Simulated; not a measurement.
# Sr3B2C: what a guessed cell relaxes into, part 2 of 2

Aim: relax a trial structure of Sr3B2C and see where it ends.

DFT PBE, scalar-relativistic, plane waves, PAW. The steps go on from the part before.

## 4. Relaxation on the finer mesh

The end of the coarse run is made exact in the group found at a tolerance of 0.06 Å and reduced to its primitive cell.

The input, input.yaml:

```yaml
crystal:
  lattice:
    - [7.4916992012, 0.0, 0.0]
    - [-3.7458496006, 6.4880018257, 0.0]
    - [0.0, 0.0, 3.5608390756]
  atoms:
    - { symbol: Sr, position: [0.5, 0.0, 0.5] }
    - { symbol: Sr, position: [0.5, 0.5, 0.5] }
    - { symbol: Sr, position: [0.0, 0.5, 0.5] }
    - { symbol: B, position: [0.3333333333, 0.6666666667, 0.0] }
    - { symbol: B, position: [0.6666666667, 0.3333333333, 0.0] }
    - { symbol: C, position: [0.0, 0.0, 0.0] }
basis:
  ecutwfc: 420
kpoints:
  mp_grid: { grid: [6, 6, 10] }
hamiltonian:
  xc: pbe
scf:
  occupations: { method: gaussian, width: 0.1 }
output:
  forces: true
  stress: true
  eigenvalues: true
  write_density: true
  write_potential: true
  elf: true
  volumetric_format: npy
relax:
  adjacent_minimum: "off"
  f_tol: 0.01
  max_steps: 80
  cell: { stress_tol: 0.05 }
```

The run is started by

```sh
> dft run input.yaml --threads 1 --pin off --max-ram 2048MiB --backend cpu --events-out ev --progress --plain --runs-dir out
```

The log of the run:

```text
Warning: RAYON_NUM_THREADS=1 ignored (pool sized by the plan → 1); use --threads N
Engine: dft, aarch64-unknown-linux-gnu
Pseudopotentials: kind: paw
Pseudopotential: Sr, paw, valence charge 10, recommended cutoff 420 eV (normal), Sr.paw
Pseudopotential: B, paw, valence charge 3, recommended cutoff 420 eV (normal), B.paw
Pseudopotential: C, paw, valence charge 4, recommended cutoff 420 eV (normal), C.paw
Functional definition: PBE
  parameter kappa = 0.804
  parameter beta = 0.06672455060314922
  exchange = pbe_x(kappa = kappa, mu = beta*pi^2/3)
  correlation = pbe_c(beta = beta)
Crystal: 6 atoms, lattice volume = 173.079 Å³
Basis set: ecut = 420 eV, 3383 PW (Γ), exchange–correlation on 108×108×48 points (8 copies of the dense FFT grid, shifted against one another)
Bands: 26, of which v1, the nominal top of the filled ones, is band 20 counted from 1 (19 counted from 0)
Symmetry: 24 space group operations
Space group: P6/mmm (ITA 191), of the structure as read, at distance tolerance 5.6e-5 Å
k-points: 42 of 360
Non-local potential: Sr, projectors of the file, l = 0: 3, l = 1: 2, l = 2: 2
Non-local potential: B, projectors of the file, l = 0: 2, l = 1: 2, l = 2: 1
Non-local potential: C, projectors of the file, l = 0: 2, l = 1: 2, l = 2: 1
PAW form: soft (Blöchl's): semilocal exchange-correlation on the pseudo side does not see the compensation charge
PAW one-centre angular grid: Sr, 110 points (default); XC on 64 Gauss nodes
PAW one-centre angular grid: B, 110 points (default); XC on 64 Gauss nodes
PAW one-centre angular grid: C, 110 points (default); XC on 64 Gauss nodes
Initial density: superposition of atomic densities (neutral atoms: chi_scale 0, normalization atom), corrected by the library's trained network
Initial wavefunctions: pseudopotential atomic-orbital guess
Functional: x = pbe(κ = 0.804, μ = 0.2195149727645171), c = pbe(β = 0.06672455060314922)
SCF iter   1: F=—  HF=-11184.892210 eV  |F-HF|=—  |Δ(HF+E_count)|=         —  Δρ=1.88e-2  dr2=2.55e0  ethr=1.77e-3  ⟨swp⟩=8.2  Hψ=6259  notcnv=0
preconditioner: auto → Kerker (q_TF=auto, 2.137 Å⁻¹)  [metal: Δε(μ)=0.005 eV  Ē_g=4.097 eV  σ=0.100 eV  W_gap=0.03  n_scr=32 (ndim 8)  ℏωp=11.3 eV  f_vac=0.000  D(μ)=9.91/eV (n_scr^D=98)]
SCF iter   2: F=—  HF=-11184.792426 eV  |F-HF|=—  |Δ(HF+E_count)|=   9.98e-2  Δρ=7.73e-3  dr2=3.10e-1  ethr=1.77e-3  ⟨swp⟩=1.0  Hψ=1429  notcnv=0
SCF iter   3: F=—  HF=-11184.772349 eV  |F-HF|=—  |Δ(HF+E_count)|=   2.01e-2  Δρ=1.84e-3  dr2=1.03e-2  ethr=7.76e-4  ⟨swp⟩=1.0  Hψ=1072  notcnv=0
SCF iter   4: F=—  HF=-11184.772283 eV  |F-HF|=—  |Δ(HF+E_count)|=   6.55e-5  Δρ=7.63e-4  dr2=1.42e-3  ethr=2.58e-5  ⟨swp⟩=1.9  Hψ=1154  notcnv=0
SCF iter   5: F=—  HF=-11184.772652 eV  |F-HF|=—  |Δ(HF+E_count)|=   3.69e-4  Δρ=3.82e-4  dr2=8.03e-4  ethr=3.54e-6  ⟨swp⟩=2.0  Hψ=1257  notcnv=0
SCF iter   6: F=—  HF=-11184.772633 eV  |F-HF|=—  |Δ(HF+E_count)|=   1.91e-5  Δρ=9.18e-5  dr2=6.14e-5  ethr=2.01e-6  ⟨swp⟩=1.4  Hψ=1087  notcnv=0
SCF iter   7: F=—  HF=-11184.772643 eV  |F-HF|=—  |Δ(HF+E_count)|=   1.04e-5  Δρ=3.43e-5  dr2=3.09e-6  ethr=1.53e-7  ⟨swp⟩=1.9  Hψ=1158  notcnv=0  defer=4
SCF iter   8: F=—  HF=-11184.772644 eV  |F-HF|=—  |Δ(HF+E_count)|=   3.82e-7  Δρ=7.30e-6  dr2=2.03e-7  ethr=7.72e-9  ⟨swp⟩=2.0  Hψ=1196  notcnv=0  defer=4
SCF iter   9: F=-11184.772644 eV  HF=-11184.772644 eV  |F-HF|=3.27e-8  |Δ(HF+E_count)|=   3.51e-8  Δρ=3.81e-6  dr2=4.74e-8  ethr=2.50e-10  ⟨swp⟩=13.4  Hψ=8449  notcnv=0
SCF 1 converged in 9 iterations: F = -11184.772644 eV  dr2 = 4.74e-8
relax step   1: F+E_penalty+E_count = -11184.77264372 eV  Δ(F+E_penalty+E_count) = +0.000e0 eV  max|allowed force component| = 5.782e-17 eV/Å  Δτ_max = 0.0000 Å  P = +0.135 GPa  Ω = 173.079 Å³  (9 SCF iters, dr2 threshold 1.00e-7 eV, accepted)
Crystal: 6 atoms, lattice volume = 174.227 Å³
Basis set: ecut = 420 eV, 3397 PW (Γ), exchange–correlation on 108×108×48 points (8 copies of the dense FFT grid, shifted against one another)
Initial density: handed on by an earlier stage of this run
Initial wavefunctions: those handed on with the density
iter 1 solved again at ethr=2.13e-4 eV; its pass at ethr=3.10e-3 eV (dr2=8.52e-2 eV) is discarded
SCF iter   1: F=—  HF=-11184.777871 eV  |F-HF|=—  |Δ(HF+E_count)|=         —  Δρ=3.48e-3  dr2=8.62e-2  ethr=2.13e-4  ⟨swp⟩=1.0  Hψ=5640  notcnv=0
preconditioner: auto → Kerker (q_TF=auto, 2.135 Å⁻¹)  [metal: Δε(μ)=0.015 eV  Ē_g=4.076 eV  σ=0.100 eV  W_gap=0.09  n_scr=32 (ndim 8)  ℏωp=11.3 eV  f_vac=0.000  D(μ)=10.11/eV (n_scr^D=98)]
SCF iter   2: F=—  HF=-11184.774887 eV  |F-HF|=—  |Δ(HF+E_count)|=   2.98e-3  Δρ=1.06e-3  dr2=7.11e-3  ethr=2.13e-4  ⟨swp⟩=1.0  Hψ=1092  notcnv=0
SCF iter   3: F=—  HF=-11184.774693 eV  |F-HF|=—  |Δ(HF+E_count)|=   1.94e-4  Δρ=1.88e-4  dr2=5.19e-5  ethr=1.78e-5  ⟨swp⟩=1.0  Hψ=1092  notcnv=0
SCF iter   4: F=—  HF=-11184.774791 eV  |F-HF|=—  |Δ(HF+E_count)|=   9.86e-5  Δρ=5.54e-5  dr2=5.53e-6  ethr=1.30e-7  ⟨swp⟩=2.5  Hψ=1745  notcnv=0
SCF iter   5: F=—  HF=-11184.774794 eV  |F-HF|=—  |Δ(HF+E_count)|=   2.74e-6  Δρ=1.60e-5  dr2=7.20e-7  ethr=1.38e-8  ⟨swp⟩=2.5  Hψ=1766  notcnv=0
SCF iter   6: F=-11184.774794 eV  HF=-11184.774794 eV  |F-HF|=1.20e-8  |Δ(HF+E_count)|=   6.67e-8  Δρ=5.59e-6  dr2=6.34e-8  ethr=1.23e-9  ⟨swp⟩=11.8  Hψ=8430  notcnv=0
SCF 2 converged in 6 iterations: F = -11184.774794 eV  dr2 = 6.34e-8
relax step   2: F+E_penalty+E_count = -11184.77479414 eV  Δ(F+E_penalty+E_count) = -2.150e-3 eV  max|allowed force component| = 1.311e-17 eV/Å  Δτ_max = 0.0000 Å  P = -0.073 GPa  Ω = 174.227 Å³  energy of the carried Pulay correction = -3.318e-4 eV  (6 SCF iters, dr2 threshold 4.90e-7 eV, accepted)
Crystal: 6 atoms, lattice volume = 173.706 Å³
Basis set: ecut = 420 eV, 3385 PW (Γ), exchange–correlation on 108×108×48 points (8 copies of the dense FFT grid, shifted against one another)
iter 1 solved again at ethr=1.62e-5 eV; its pass at ethr=3.10e-3 eV (dr2=6.49e-3 eV) is discarded
SCF iter   1: F=—  HF=-11184.775220 eV  |F-HF|=—  |Δ(HF+E_count)|=         —  Δρ=9.18e-4  dr2=6.39e-3  ethr=1.62e-5  ⟨swp⟩=1.0  Hψ=4916  notcnv=0
preconditioner: auto → Kerker (q_TF=auto, 2.136 Å⁻¹)  [metal: Δε(μ)=0.013 eV  Ē_g=4.085 eV  σ=0.100 eV  W_gap=0.08  n_scr=32 (ndim 8)  ℏωp=11.3 eV  f_vac=0.000  D(μ)=10.20/eV (n_scr^D=98)]
SCF iter   2: F=—  HF=-11184.775063 eV  |F-HF|=—  |Δ(HF+E_count)|=   1.57e-4  Δρ=2.83e-4  dr2=5.40e-4  ethr=1.60e-5  ⟨swp⟩=1.0  Hψ=1092  notcnv=0
SCF iter   3: F=—  HF=-11184.775062 eV  |F-HF|=—  |Δ(HF+E_count)|=   9.97e-7  Δρ=6.36e-5  dr2=7.67e-6  ethr=1.35e-6  ⟨swp⟩=1.0  Hψ=1092  notcnv=0
SCF iter   4: F=—  HF=-11184.775102 eV  |F-HF|=—  |Δ(HF+E_count)|=   3.98e-5  Δρ=1.87e-5  dr2=4.54e-7  ethr=1.92e-8  ⟨swp⟩=2.1  Hψ=1815  notcnv=0
SCF iter   5: F=—  HF=-11184.775103 eV  |F-HF|=—  |Δ(HF+E_count)|=   3.51e-7  Δρ=9.06e-6  dr2=9.81e-8  ethr=1.14e-9  ⟨swp⟩=2.0  Hψ=1934  notcnv=0
SCF iter   6: F=—  HF=-11184.775103 eV  |F-HF|=—  |Δ(HF+E_count)|=   1.92e-8  Δρ=2.72e-6  dr2=2.11e-8  ethr=2.45e-10  ⟨swp⟩=2.7  Hψ=1967  notcnv=0
SCF iter   7: F=-11184.775103 eV  HF=-11184.775103 eV  |F-HF|=5.84e-10  |Δ(HF+E_count)|=   7.93e-9  Δρ=8.69e-7  dr2=1.98e-9  ethr=5.22e-11  ⟨swp⟩=8.7  Hψ=6739  notcnv=0
SCF 3 converged in 7 iterations: F = -11184.775103 eV  dr2 = 1.98e-9
relax step   3: F+E_penalty+E_count = -11184.77510252 eV  Δ(F+E_penalty+E_count) = -3.084e-4 eV  max|allowed force component| = 6.977e-17 eV/Å  Δτ_max = 0.0000 Å  P = -0.001 GPa  Ω = 173.706 Å³  energy of the carried Pulay correction = -1.912e-4 eV  (7 SCF iters, dr2 threshold 2.09e-8 eV, accepted)
Basis set: ecut = 420 eV, 3385 PW (Γ), exchange–correlation on 100×100×50 points (8 copies of the dense FFT grid, shifted against one another)
Initial wavefunctions: pseudopotential atomic-orbital guess (no wavefunctions were taken with the density)
iter 1 solved again at ethr=5.09e-6 eV; its pass at ethr=3.10e-3 eV (dr2=2.04e-3 eV) is discarded
SCF iter   1: F=—  HF=-11184.775311 eV  |F-HF|=—  |Δ(HF+E_count)|=         —  Δρ=1.68e-5  dr2=2.18e-7  ethr=5.09e-6  ⟨swp⟩=3.2  Hψ=8978  notcnv=0
eigensolver tolerance schedule: the retry pair's looser diagonalisation over-reported the residual by 9319.59 of it (diagonalisation noise at an unbounded share of the residual, at the tolerance the schedule requests for it); recorded, not acted on — ethr = c·dr2/N_el stays at c = 1.0e-1
preconditioner: auto → Kerker (q_TF=auto, 2.136 Å⁻¹)  [metal: Δε(μ)=0.008 eV  Ē_g=4.085 eV  σ=0.100 eV  W_gap=0.05  n_scr=32 (ndim 8)  ℏωp=11.3 eV  f_vac=0.000  D(μ)=10.17/eV (n_scr^D=98)]
SCF iter   2: F=—  HF=-11184.775328 eV  |F-HF|=—  |Δ(HF+E_count)|=   1.66e-5  Δρ=8.17e-6  dr2=2.60e-8  ethr=5.46e-10  ⟨swp⟩=4.0  Hψ=3085  notcnv=0
SCF iter   3: F=—  HF=-11184.775328 eV  |F-HF|=—  |Δ(HF+E_count)|=   1.20e-7  Δρ=4.99e-6  dr2=1.00e-8  ethr=6.50e-11  ⟨swp⟩=2.0  Hψ=1377  notcnv=0
SCF iter   4: F=—  HF=-11184.775328 eV  |F-HF|=—  |Δ(HF+E_count)|=   7.29e-8  Δρ=3.87e-7  dr2=2.43e-10  ethr=2.51e-11  ⟨swp⟩=3.0  Hψ=2101  notcnv=0
SCF iter   5: F=—  HF=-11184.775328 eV  |F-HF|=—  |Δ(HF+E_count)|=  7.64e-11  Δρ=2.28e-7  dr2=7.31e-11  ethr=1.00e-12  ⟨swp⟩=2.0  Hψ=1322  notcnv=0
SCF iter   6: F=-11184.775328 eV  HF=-11184.775328 eV  |F-HF|=0.00e0  |Δ(HF+E_count)|=  1.27e-11  Δρ=7.82e-8  dr2=1.08e-11  ethr=1.00e-12  ⟨swp⟩=8.3  Hψ=5923  notcnv=0
SCF 4 converged in 6 iterations: F = -11184.775328 eV  dr2 = 1.08e-11
relax step   4: F+E_penalty+E_count = -11184.77532787 eV  Δ(F+E_penalty+E_count) = -2.253e-4 eV  max|allowed force component| = 3.238e-17 eV/Å  Δτ_max = 0.0000 Å  P = +0.000 GPa  Ω = 173.706 Å³  stress off target by 7.24e-3 GPa  SCF on the basis re-selected at this cell (its energy is not comparable with the rows above)  (6 SCF iters)
basis re-selected at this cell: Δ(F+E_penalty+E_count) = -2.253e-4 eV, ΔP = +0.001 GPa vs the last step (what re-selecting the basis moved, of the pressure what is left beyond the Pulay correction that the steps carried, after the strain that the cell walked since its last selection, with what the two solves' SCF thresholds leave and, on support functions, any second-order correction that the steps lacked; it is no measure of the basis error at this ecutwfc). The dense FFT grid was sized anew with the basis: this SCF ran on 50×50×25 points, the steps before it on 54×54×24, so part of this shift can come from that change (see relax.cell in the input reference). This SCF's stress stands 7.24e-3 GPa from its target on what of the cell is left free (relax.cell.stress_tol is 5.00e-2 GPa) and its largest allowed force component is 3.24e-17 eV/Å (relax.f_tol is 1.00e-2 eV/Å): within both
SCF converged after 6 iterations
Free energy (F): -11184.775328 eV
Harris-Foulkes:  -11184.775328 eV  (|F-HF|=0.00e0)
Internal energy: -11184.724479 eV  (E = F + TS)
E sigma→0 (E₀):  -11184.749903 eV
Entropy (-TS):   -0.050849 eV (-8.475 meV/atom)
Fermi energy:    4.755942 eV
--- Per-component energies (eV) ---
  E_band       = -368.939720
  E_kinetic    = 889.238683
  E_local      = -2518.096568  (includes V_loc(G=0)·N_el)
  E_nonlocal   = 663.268172
  E_hartree    = 666.843604
  E_xc         = -620.479715
  E_vxc        = -606.167167  (∫ρ·V_xc dr)
  E_paw        = -8338.059412  (= ΣΔE_a)
  E_vpaw       = -130.870025  (= ΣTr[D̂ρ^β])
  E_aug_tail   = -0.000006  (compensation charges beyond the density's cutoff)
  E_ewald      = -1927.439237
  E_smearing   = -0.050849  (= −TS)
  E_closure    = -0.000000  (closes the sum)
  Σ components = -11184.775328   (vs F -11184.775328, Δ=0.00e0)
--- Forces (eV/Å), atoms counted from 1 ---
  atom   1  Sr     0.00000000     0.00000000     0.00000000
  atom   2  Sr     0.00000000    -0.00000000     0.00000000
  atom   3  Sr     0.00000000     0.00000000     0.00000000
  atom   4  B      0.00000000     0.00000000     0.00000000
  atom   5  B     -0.00000000    -0.00000000    -0.00000000
  atom   6  C     -0.00000000     0.00000000     0.00000000
  max |Σ_I F_I| component: 2.08e-17 eV/Å
--- Stress (GPa, compression-positive) ---
       -0.003324       0.000000       0.000000
        0.000000      -0.003324       0.000000
        0.000000       0.000000       0.007240
  P = ⅓ Tr σ = 0.0002 GPa (0.002 kbar)
--- Band table (eV; the first three rows and the last of 42) ---
  k-point 0: bands = ["-30.1854", "-30.1408", "-30.1408", "-12.6378", "-12.4099", "-12.4099", "-12.1623", "-12.0132", "-12.0132", "-11.9910", "-11.9209", "-11.9209", "-3.4460", "-1.6244", "0.1372", "3.2101", "3.2101", "4.1697", "4.1697", "5.1705", "5.9572", "5.9934", "5.9934", "6.0762", "6.7566", "6.9689"]
  k-point 1: bands = ["-30.1811", "-30.1367", "-30.1367", "-12.6245", "-12.4026", "-12.4026", "-12.1575", "-12.0531", "-12.0067", "-12.0067", "-11.9755", "-11.9755", "-3.4084", "-1.4938", "0.0488", "3.3816", "3.3816", "4.1631", "4.1631", "5.1356", "5.6611", "5.7269", "5.8449", "5.8449", "6.6217", "7.2792"]
  k-point 2: bands = ["-30.1700", "-30.1261", "-30.1261", "-12.5893", "-12.3834", "-12.3834", "-12.2110", "-12.1448", "-12.1153", "-12.1153", "-11.9895", "-11.9895", "-3.3078", "-1.1250", "-0.1783", "3.8531", "3.8531", "4.1119", "4.1119", "4.7707", "5.0627", "5.1244", "5.5560", "5.5560", "6.9805", "7.5683"]
  k-point 41: bands = ["-30.1194", "-30.1194", "-30.0980", "-12.5300", "-12.5300", "-12.4617", "-12.2910", "-12.2910", "-12.2901", "-12.1596", "-12.1596", "-11.9907", "-3.0272", "-0.2481", "-0.2481", "3.4759", "3.4759", "4.1101", "4.3987", "4.3987", "4.5124", "4.7329", "5.5066", "5.5066", "7.8656", "7.8656"]
--- Relaxed structure (3 steps of the walk, 3 accepted, 1 SCFs on fresh bases) ---
  F+E_penalty+E_count = -11184.77532787 eV   max|allowed force component| = 3.238e-17 eV/Å   (the final SCF, on the basis selected at the relaxed cell)
  cell:  # Å, volume = 173.7062 Å³
    - [7.464586245560508, 1.3808240137580507e-33, -1.0133786173284026e-18]
    - [-3.732293122780254, 6.464521317395306, 5.066893086642004e-19]
    - [-4.81663516121497e-19, -4.922340018618376e-34, 3.59975662364195]
  atoms:
    - { symbol: Sr, position: [0.49999999999999994, -3.2570476861550826e-35, 0.49999999999999994] }
    - { symbol: Sr, position: [0.49999999999999994, 0.49999999999999994, 0.49999999999999994] }
    - { symbol: Sr, position: [3.2263242748917406e-20, 0.49999999999999994, 0.49999999999999994] }
    - { symbol: B, position: [0.33333333333333337, 0.6666666666666669, 2.3465947379487758e-34] }
    - { symbol: B, position: [0.6666666666666666, 0.3333333333333333, -2.1666711874356403e-34] }
    - { symbol: C, position: [-4.658496259594442e-35, 2.6798493620263333e-35, -2.3182538441796384e-69] }
```

It took 1.7 min on 1 thread of Arm Neoverse N1, shared host; peak memory 0.53 GiB.

The steps of the relaxation:

| step | energy from step 1 (eV/cell) | largest force component (eV/Å) | pressure (GPa) | volume (Å³) |
| --- | --- | --- | --- | --- |
| 1 | 0.0000 | 0.0000 | 0.14 | 173.08 |
| 2 | -0.0022 | 0.0000 | -0.07 | 174.23 |
| 3 | -0.0025 | 0.0000 | 0.00 | 173.71 |
| 4 | -0.0027 | 0.0000 | 0.00 | 173.71 |

Step 1 is the start. Step 4 repeats the geometry before it on a plane-wave basis chosen anew for that cell, so its energy need not be comparable with the rows above.

|  | before | after | change |
| --- | --- | --- | --- |
| a (Å) | 7.492 | 7.465 | -0.4 % |
| b (Å) | 7.492 | 7.465 | -0.4 % |
| c (Å) | 3.561 | 3.600 | +1.1 % |
| volume (Å³/atom) | 28.85 | 28.95 | +0.4 % |
| shortest distance (Å) | 2.801 | 2.808 | +0.2 % |
| space group (0.01 Å) | P6/mmm | P6/mmm | same |

Forces and stress were held to the start's 24 operations: a distortion of lower symmetry was not tested.

Density in a lattice plane of the grid's cell (edges 7.46 and 7.46 Å, at 0.000 of the third edge), which holds B and C.

Ten even steps from ' ' (0.03 e/Å³) to '@' (1.45 e/Å³):
```
@@**::                                  ..--##@@
==::                                    ..::==++
..                ......                  ......
              ....::::....                      
            ..::--==--::..                      
          ..::==------::..                      
        ..::----::----..                        
        ..::--====--....                        
        ..::::::::..                            
          ......                  ......        
                              ..::::::::..      
                          ....--====--::..      
                          ..----::----::..      
                        ..::------==::..        
                        ..::--==--::..          
                        ....::::....            
........                  ......                
==++==::..                                    ::
@@@@##--..                                  ::**
@@@@**::                                  ::**@@
```
Columns run along the first of these edges and rows up along the second, over one cell in 24 and 20 even steps from the bottom left corner. Atoms in the plane (fractional): B at (0.33, 0.67), B at (0.67, 0.33), C at (1.00, 0.00).

ELF in the same plane.

Values, 12 rows by 12 columns:
```
0.84 0.74 0.25 0.20 0.27 0.26 0.25 0.26 0.20 0.25 0.74 0.84
0.61 0.25 0.24 0.58 0.76 0.79 0.76 0.59 0.24 0.25 0.61 0.74
0.18 0.20 0.58 0.82 0.69 0.72 0.83 0.59 0.20 0.17 0.25 0.25
0.11 0.27 0.76 0.69 0.01 0.71 0.76 0.27 0.12 0.20 0.24 0.20
0.06 0.26 0.79 0.72 0.71 0.79 0.25 0.07 0.27 0.59 0.59 0.26
0.04 0.25 0.76 0.83 0.76 0.25 0.04 0.25 0.76 0.83 0.76 0.25
0.06 0.26 0.59 0.59 0.27 0.07 0.25 0.79 0.71 0.72 0.79 0.26
0.11 0.20 0.24 0.20 0.12 0.27 0.76 0.71 0.01 0.69 0.76 0.27
0.18 0.25 0.25 0.17 0.20 0.59 0.83 0.72 0.69 0.82 0.58 0.20
0.61 0.74 0.61 0.25 0.24 0.59 0.76 0.79 0.76 0.58 0.24 0.25
0.84 0.84 0.74 0.25 0.20 0.26 0.25 0.26 0.27 0.20 0.25 0.74
0.07 0.84 0.61 0.18 0.11 0.06 0.04 0.06 0.11 0.18 0.61 0.84
```
Columns run along the first of these edges and rows up along the second, over one cell in 12 and 12 even steps from the bottom left corner. Atoms in the plane (fractional): B at (0.33, 0.67), B at (0.67, 0.33), C at (1.00, 0.00).

Both are smooth fields of the valence electrons: close to the nuclei they are not physical.

Maxima of ELF outside the ion cores: 0.86 in the shell around C, 0.7 Å from C; 0.84 beside B, off the lines to its neighbours, 0.9 Å from B; 0.84 in the shell around B, 0.9 Å from B.

## 5. What came out

The summary covers parts 1 to 2. Changes of volume or cell count from the first structure of part 1.

```
                              quantity                                                                       value
symmetry at the end (tolerance 0.05 Å)                                                space group P6/mmm (No. 191)
                     conventional cell  a = 7.465 Å, b = 7.465 Å, c = 3.600 Å, α = 90.00°, β = 90.00°, γ = 120.00°
                                volume                                                               28.95 Å³/atom
              energy over the elements                                                               +1.78 eV/atom
                       gap on the mesh                                                                none (metal)
```

**Reading.** The space group P6/mmm (No. 191) is kept, and the volume per atom grows by 53.3 % from the first guess. With a positive formation energy it can't be a ground state. No finished test with a distortion of lower symmetry is shown, so the end may be a saddle point.
